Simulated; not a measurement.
This script for a search for lower mean-field states of GeP (charge +1) with the program through its Python package holds a mistake.

Script `states_gep.py`:
```python
# -*- coding: utf-8 -*-
'''Does a wider search find a lower mean-field state of GeP(+)?'''

import dft as az
from ase import Atoms
import numpy as np


def main():
    atoms = Atoms(['Ge', 'P'], positions=[
        (0.0, 0.0, 0.0),
        (0.0, 0.0, 2.325),
    ])
    system = az.Crystal.molecule_from_ase(atoms)
    symbols = [site.symbol for site in system.cartesian_sites]

    start = np.array([site.position_ang for site in system.cartesian_sites])
    for factor in [1.0, 1.5]:
        xyz = (start - start.mean(axis=0)) * factor
        scaled = az.Crystal.molecule()
        for symbol, place in zip(symbols, xyz):
            scaled = scaled.atom(symbol, place.tolist())
        calculation = (
            scaled.calculation()
            .basis(gaussian='def2-TZVP')
            .functional('hf')
            .charge(1)
            .basis(500)
            .spin('collinear', total=2)
        )
        for search in ('off', 'standard'):
            try:
                report = calculation.scf(lower_state_search=search).run(threads=1, pin='off').report
            except az.DftError as error:
                print(f'x{factor} search {search}: {type(error).__name__}')
                continue
            state = report['mean_field']['state']
            print(f'all distances x{factor}, search {search:8s} E = {report["free_energy_ev"]:.5f} eV  <S^2> = {abs(state["spin_squared"]):.3f}  other states met: {len(report["mean_field"]["others"])}')


if __name__ == '__main__':
    main()
```

```console
$ python states_gep.py
x1.0 search off: RefusalError
x1.0 search standard: RefusalError
x1.5 search off: RefusalError
x1.5 search standard: RefusalError
```

Find the fault and give the corrected script.

The fault: a plane-wave cutoff beside a Gaussian basis. Mended:

```diff
--- before
+++ after
@@ -27,3 +27,2 @@
             .charge(1)
-            .basis(500)
             .spin('collinear', total=2)
```

The mended script runs so:

Running `python states_gep.py` prints:
```text
all distances x1.0, search off      E = -65736.75027 eV  <S^2> = 2.713  other states met: 0
all distances x1.0, search standard E = -65737.38393 eV  <S^2> = 2.020  other states met: 5
all distances x1.5, search off      E = -65736.27749 eV  <S^2> = 2.858  other states met: 0
all distances x1.5, search standard E = -65736.41387 eV  <S^2> = 3.008  other states met: 7
```

Notes:
- Total energies depend on the basis set; only differences at equal settings carry meaning.
- The count of other states can hold repeated and symmetry-equivalent ends of the search; scaling all distances is a test, and for more than two atoms no physical path.
- The run takes the species as open-shell (spin multiplicity 3), which needn't be its ground state.
- The expectation value of S² is noticeably off S(S+1) in at least one run, so that state is spin-contaminated.
- The spin state was assumed, and another may lie lower.
- Hardware and time: 18 s on 1 thread of Arm Neoverse V1 (shared host), peak memory 0.24 GiB.
